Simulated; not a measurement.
**In2Au (Fm-3m): convergence test of the plane-wave cutoff, by script**

How high a cutoff does In2Au (Fm-3m) need? Wanted for In2Au (Fm-3m): a convergence test of the plane-wave cutoff.

Program: an electronic-structure code, driven from Python. Level of theory: DFT PBE, plane waves, PAW. These are calculated values, not measurements.

## 1. The system

Symmetry: Fm-3m, No. 225, cubic system. The conventional cell has a = 6.502 Å, b = 6.502 Å, c = 6.502 Å, α = 90.00°, β = 90.00°, γ = 90.00°. In (site symmetry -43m) is surrounded by 4 Au at 2.82 Å. Au (site symmetry m-3m) is surrounded by 8 In at 2.82 Å.

in2au.extxyz, read by the script:

```xyz
3
Lattice="0.0 3.251 3.251 3.251 0.0 3.251 3.251 3.251 0.0" Properties=species:S:1:pos:R:3 pbc="T T T"
In    1.62550000    1.62550000    1.62550000
In    4.87650000    4.87650000    4.87650000
Au    0.00000000    0.00000000    0.00000000
```

## 2. The code

The input, ecut_in2au.py:

```python
import warnings

import dft as az
from tabulate import tabulate

warnings.simplefilter('ignore', az.DeckWarning)

system = az.Crystal.from_extxyz('in2au.extxyz')

model = (
    system.calculation()
    .functional('PBE')
    .kpoints(spacing=0.26)
    .occupations('fermi_dirac', width=0.15)
    .forces()
    .stress()
)

rows = []
for value in [250, 325, 400, 475, 550, 625]:
    rep = model.basis(value).run(threads=1).report
    rows.append((value, rep['free_energy_ev'] / len(rep['lattice']['sites']), rep['n_iterations'], sum(rep['stress_gpa'][i][i] for i in range(3)) / 3, max(abs(f) for row in rep['forces_ev_ang'] for f in row), rep['n_pw']))

print(tabulate(rows, headers=['cutoff (eV)', 'F/atom (eV)', 'iterations', 'P (GPa)', 'max force (eV/A)', 'plane waves'], floatfmt='.4f', tablefmt='plain'))

for row in rows[:-1]:
    shift = 1000 * (row[1] - rows[-1][1])
    print(f'{row[0]}: {shift:+.2f} meV/atom' + ('  (within 5 meV)' if abs(shift) < 5 else ''))
```

## 3. The calls as engine input

The engine receives this input (first run):

```yaml
crystal:
  lattice:
    - [0.0, 3.251, 3.251]
    - [3.251, 0.0, 3.251]
    - [3.251, 3.251, 0.0]
  atoms:
    - { symbol: In, position: [0.25, 0.25, 0.25] }
    - { symbol: In, position: [0.75, 0.75, 0.75] }
    - { symbol: Au, position: [0.0, 0.0, 0.0] }
basis:
  ecutwfc: 250.0
kpoints:
  mp_grid:
    kspacing: 0.26
hamiltonian:
  xc: pbe
scf:
  occupations:
    method: fermi_dirac
    width: 0.15
output:
  forces: true
  stress: true
```

## 4. The run

The run is started by

```console
> python ecut_in2au.py
```

**Question.** How fast does the energy converge with the cutoff (threshold 5 meV an atom)?

As calculated:

```
                              quantity           value
                         runs compared               6
       last run but one, from the last  +0.11 meV/atom
within 5 meV/atom of the last run from             400
```

Runs 1, 2: each has a cutoff far under the recommended one, so what rests on them isn't a property of the system. From 400 eV on it stays within 5 meV an atom of the value at 625 eV; the first row (250 eV) is off by 1074.4 meV and the last but one by 0.11 meV. The energy falls steadily, as expected when plane waves are added. The pressure moves from 8.85 to 6.05 GPa (the program's stress holds a Pulay correction, so it settles early). The mesh is modest for a metal, so energies can be off by several to tens of meV an atom and pressures by half a GPa or more; differences at equal mesh fare better. The smearing is wide enough that free energy and stress hold a thermal part of the electrons. Forces vanish by symmetry here and test nothing. Spin-orbit coupling, which matters for elements this heavy, is left out. Shifts are counted from the last row, which is itself no proven limit. The script silences the program's warnings, which a real study should read.

Timing: 7 timed runs behind this (inputs of 3 atoms) took 0.65 to 7.6 s of wall time each (median 1.3 s), on one thread (processor not recorded). The program was a development build.
